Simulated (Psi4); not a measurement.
# One shape, several levels: triplet GeH2O2

Aim: a comparison of 3 runs (UBHLYP/def2-SVPD, UCAM-B3LYP/def2-SVPD, UM06-L/def2-SVPD) of triplet GeH2O2. 

Program for the calculation: Psi4 1.11.

## 1. Starting point

The species is GeH2O2 (5 atoms), meant as a triplet with charge 0. As SMILES of the parent species, `[OH][Ge][OH]`. Geometry: relaxed at PBE0-D4/def2-TZVP. This is one conformer, not always the lowest. That shape belongs to the parent species and isn't relaxed for this state.

Bond lengths: O1–Ge2 1.790 Å, Ge2–O3 1.790 Å, O1–H4 0.961 Å, O3–H5 0.961 Å. Angles: O1–Ge2–O3 102.4°, Ge2–O1–H4 118.8°, Ge2–O3–H5 118.8°.

## 2. A single-point energy at UBHLYP/def2-SVPD (run 1)

Contents of geh2o2.json:

```json
{
 "schema_name": "qcschema_input",
 "schema_version": 1,
 "molecule": {
  "schema_name": "qcschema_molecule",
  "schema_version": 2,
  "symbols": ["O", "Ge", "O", "H", "H"],
  "geometry": [-2.53412273, -0.18802775, -0.71318264, -0.59790935, -1.69281666, 1.61628275, 2.42243992, -0.26890803, 1.07752184, -1.77804331, 1.04086115, -1.81697167, 2.58212178, 0.96980745, -0.24169597],
  "molecular_charge": 0,
  "molecular_multiplicity": 3,
  "fix_symmetry": "c1"
 },
 "driver": "energy",
 "model": {
  "method": "bhhlyp",
  "basis": "def2-SVPD"
 },
 "keywords": {
  "reference": "uks",
  "puream": true,
  "e_convergence": 1e-09,
  "d_convergence": 1e-08,
  "scf_type": "pk",
  "dft_radial_points": 99,
  "dft_spherical_points": 590,
  "maxiter": 200
 }
}
```

On the command line:

```console
$ psi4 --qcschema geh2o2.json -n 1 --memory 1600MB
```

stdout:

```text
[...]
  Running in c1 symmetry.
[...]
  Nuclear repulsion =  189.662083848002680
[...]
  Multiplicity = 3
[...]
  Nalpha       = 26
  Nbeta        = 24
[...]
    Number of basis functions: 100
[...]
   @UKS iter   1: -2227.00285405749219   -2.97582e+00   2.25589e-02 DIIS/ADIIS
[...]
   @UKS iter  13: -2228.10730194079861   -1.22782e-11   6.65709e-09 DIIS
[...]
   @S^2 Observed:                2.003466239E+00
[...]
    Orbital Energies [Eh]
    ---------------------
    Alpha Occupied:
       1A   -401.243636     2A    -50.716137     3A    -45.086497
       4A    -45.085901     5A    -45.085167     6A    -19.703640
       7A    -19.703612     8A     -6.643339     9A     -4.742714
      10A     -4.741531    11A     -4.741038    12A     -1.439568
      13A     -1.432418    14A     -1.430145    15A     -1.429329
      16A     -1.428616    17A     -1.133783    18A     -1.106253
      19A     -0.666183    20A     -0.595241    21A     -0.497725
      22A     -0.449036    23A     -0.416075    24A     -0.412794
      25A     -0.405126    26A     -0.199811
    Alpha Virtual:
[...]
  @UKS Final Energy: -2228.10730194079861
   => Energetics <=
    Nuclear Repulsion Energy =            189.6620838480026805
    One-Electron Energy =               -3480.1662722413475421
    Two-Electron Energy =                1112.0122590373896401
    DFT Exchange-Correlation Energy =     -49.6153725848434917
    Empirical Dispersion Energy =           0.0000000000000000
    VV10 Nonlocal Energy =                  0.0000000000000000
    Total Energy =                      -2228.1073019407986067
[...]
 Multipole Moments:
 ------------------------------------------------------------------------------------
     Multipole            Electronic (a.u.)      Nuclear  (a.u.)        Total (a.u.)
 ------------------------------------------------------------------------------------
 L = 1.  Multiply by 2.5417464519 to convert [e a0] to [Debye]
 Dipole X            :         -1.6309380            1.7056874            0.0747494
 Dipole Y            :         -4.4039727            4.6044356            0.2004629
 Dipole Z            :          4.3147832           -4.5127509           -0.1979677
 Magnitude           :                                                    0.2914860
[...]
```

The result, in JSON:

```text
{
 "driver": "energy",
 "model": {
  "method": "bhhlyp",
  "basis": "def2-SVPD"
 },
 "success": true,
 "return_result": -2228.1073019407986,
 "properties": {
  "calcinfo_nbasis": 100,
  "calcinfo_nmo": 100,
  "calcinfo_nalpha": 26,
  "calcinfo_nbeta": 24,
  "calcinfo_natom": 5,
  "nuclear_repulsion_energy": 189.66208384800268,
  "return_energy": -2228.1073019407986,
  "scf_one_electron_energy": -3480.1662722413475,
  "scf_two_electron_energy": 1112.0122590373896,
  "scf_xc_energy": -49.61537258484349,
  "scf_dipole_moment": [0.07474941096762988, 0.20046290187783455, -0.1979677124782988],
  "scf_total_energy": -2228.1073019407986,
  "scf_iterations": 13
 }
}
```

Wall time 14 s (1 thread of Intel Xeon 6975P-C (Granite Rapids), shared host); peak memory 0.78 GiB.

## 3. The energy at UCAM-B3LYP/def2-SVPD (run 2)

Contents of geh2o2.py:

```python
import psi4

psi4.set_memory('1600 MB')
psi4.set_num_threads(1)
psi4.core.set_output_file('psi4.out', False)

molecule = psi4.geometry("""
0 3
O     -1.341000    -0.099500    -0.377400
Ge    -0.316400    -0.895800     0.855300
O      1.281900    -0.142300     0.570200
H     -0.940900     0.550800    -0.961500
H      1.366400     0.513200    -0.127900
units angstrom
symmetry c1
""")

options = {'basis': 'def2-SVPD', 'reference': 'uks', 'puream': True, 'e_convergence': 1e-09, 'd_convergence': 1e-08, 'scf_type': 'pk', 'dft_radial_points': 99, 'dft_spherical_points': 590, 'maxiter': 200}
psi4.set_options(options)

energy_value, wavefunction = psi4.energy('CAM-B3LYP', molecule=molecule, return_wfn=True)
psi4.oeprop(wavefunction, 'DIPOLE', 'MULLIKEN_CHARGES', 'LOWDIN_CHARGES', title='CAM-B3LYP')
print(f'total energy {energy_value:.8f} hartree = {energy_value * 27.211386:.5f} eV')
```

On the command line:

```console
$ python geh2o2.py
```

psi4.out:

```text
[...]
  Running in c1 symmetry.
[...]
  Nuclear repulsion =  189.662083617986980
[...]
  Multiplicity = 3
[...]
  Nalpha       = 26
  Nbeta        = 24
[...]
    Number of basis functions: 100
[...]
   @UKS iter   1: -2227.07396687835944   -2.65717e+00   2.35135e-02 ADIIS/DIIS
[...]
   @UKS iter  13: -2228.27701477579649   -1.95541e-11   7.08549e-09 DIIS
[...]
   @S^2 Observed:                2.002487746E+00
[...]
  @UKS Final Energy: -2228.27701477579649
   => Energetics <=
    Nuclear Repulsion Energy =            189.6620836179869798
    One-Electron Energy =               -3479.4947403694231980
    Two-Electron Energy =                1136.5517945269725715
    DFT Exchange-Correlation Energy =     -74.9961525513325000
    Empirical Dispersion Energy =           0.0000000000000000
    VV10 Nonlocal Energy =                  0.0000000000000000
    Total Energy =                      -2228.2770147757964878
[...]
 Multipole Moments:
 ------------------------------------------------------------------------------------
     Multipole            Electronic (a.u.)      Nuclear  (a.u.)        Total (a.u.)
 ------------------------------------------------------------------------------------
 L = 1.  Multiply by 2.5417464519 to convert [e a0] to [Debye]
 Dipole X            :         -1.6194386            1.7056874            0.0862488
 Dipole Y            :         -4.3728543            4.6044356            0.2315813
 Dipole Z            :          4.2843696           -4.5127509           -0.2283813
 Magnitude           :                                                    0.3364919
[...]
  Mulliken Charges: (a.u.)
   Center  Symbol    Alpha    Beta     Spin     Total
       1     O     4.37142  4.24610  0.12532 -0.61753
       2    GE    16.36042 14.63088  1.72954  1.00870
       3     O     4.37143  4.24610  0.12533 -0.61753
       4     H     0.44836  0.43846  0.00991  0.11318
       5     H     0.44836  0.43846  0.00991  0.11318
   Total alpha = 26.00000, Total beta = 24.00000, Total charge =  0.00000
  Lowdin Charges: (a.u.)
   Center  Symbol    Alpha    Beta     Spin     Total
       1     O     4.33685  4.04884  0.28800 -0.38569
[...]
```

Standard output:

```text
total energy -2228.27701478 hartree = -60634.50596 eV
```

Run time: 19 s. Hardware: 1 thread of Intel Xeon 6975P-C (Granite Rapids), shared host; peak memory 0.87 GiB.

## 4. Energy and forces at UM06-L/def2-SVPD (run 3)

Contents of calc.inp:

```
memory 1600 MB

molecule {
  0 3
  O     -1.341000    -0.099500    -0.377400
  Ge    -0.316400    -0.895800     0.855300
  O      1.281900    -0.142300     0.570200
  H     -0.940900     0.550800    -0.961500
  H      1.366400     0.513200    -0.127900
  symmetry c1
  no_reorient
  no_com
}

set globals {
  reference            uks
  puream               true
  e_convergence        1e-09
  d_convergence        1e-08
  scf_type             pk
  dft_radial_points    99
  dft_spherical_points 590
  maxiter              200
}

e_tot = gradient("m06-l/def2-SVPD")
```

On the command line:

```console
$ psi4 calc.inp calc.out -n 1
```

calc.out:

```text
[...]
  Running in c1 symmetry.
[...]
  Nuclear repulsion =  189.662083617986980
[...]
  Multiplicity = 3
[...]
  Nalpha       = 26
  Nbeta        = 24
[...]
    Number of basis functions: 100
[...]
   @UKS iter   1: -2226.63592555204104   -2.04118e+00   2.49231e-02 DIIS/ADIIS
[...]
   @UKS iter  14: -2228.11273928294258   -4.09273e-12   3.75766e-09 DIIS
[...]
   @S^2 Observed:                2.002510094E+00
[...]
  @UKS Final Energy: -2228.11273928294258
   => Energetics <=
    Nuclear Repulsion Energy =            189.6620836179869798
    One-Electron Energy =               -3480.3336669765476472
    Two-Electron Energy =                1159.5005520665426957
    DFT Exchange-Correlation Energy =     -96.9417079909243853
    Empirical Dispersion Energy =           0.0000000000000000
    VV10 Nonlocal Energy =                  0.0000000000000000
    Total Energy =                      -2228.1127392829425844
[...]
 Multipole Moments:
 ------------------------------------------------------------------------------------
     Multipole            Electronic (a.u.)      Nuclear  (a.u.)        Total (a.u.)
 ------------------------------------------------------------------------------------
 L = 1.  Multiply by 2.5417464519 to convert [e a0] to [Debye]
 Dipole X            :         19.3288539          -19.2224831            0.1063707
 Dipole Y            :         56.1011588          -55.8149508            0.2862080
 Dipole Z            :        -52.8586701           52.5770941           -0.2815760
 Magnitude           :                                                    0.4153489
[...]
  -Total Gradient:
     Atom            X                  Y                   Z
    ------   -----------------  -----------------  -----------------
       1        0.031909324490     0.002026041793     0.008635026663
       2       -0.003021114880    -0.008063433238     0.007956912044
       3       -0.029974563682     0.003038802180    -0.013722346307
       4       -0.007631918221     0.001544094909    -0.004287337425
       5        0.008654992603     0.001284619508     0.001586592548
[...]
```

Wall time 36 s (1 thread of Intel Xeon 6975P-C (Granite Rapids), shared host); peak memory 0.78 GiB.

## 5. Overview of the runs

```csv
run,level,task,energy (Eh),dipole moment (D),HOMO energy (eV),LUMO energy (eV),wall time
1,UBHLYP/def2-SVPD,energy,-2228.107302,0.74,-5.44,-4.66,14 s
2,UCAM-B3LYP/def2-SVPD,energy,-2228.277015,0.86,-5.69,-4.66,19 s
3,UM06-L/def2-SVPD,gradient,-2228.112739,1.06,-3.34,–,36 s
```

## 6. Results

| quantity | value |
| --- | --- |
| run 3: total energy | -2228.11274 Eh |
| run 3: dipole moment | 1.06 D |
| run 3: HOMO energy (highest over α and β) | -3.34 eV |
| run 3: ⟨S²⟩ | 2.003 |
| run 3: largest force on an atom | 1.703 eV/Å |

**Reading.** The dipole moment (its size) runs from 0.74 D (UBHLYP/def2-SVPD) to 1.06 D (UM06-L/def2-SVPD). Totals of different functionals can't be ranked against each other. All runs together took 70 s, the longest 36 s.
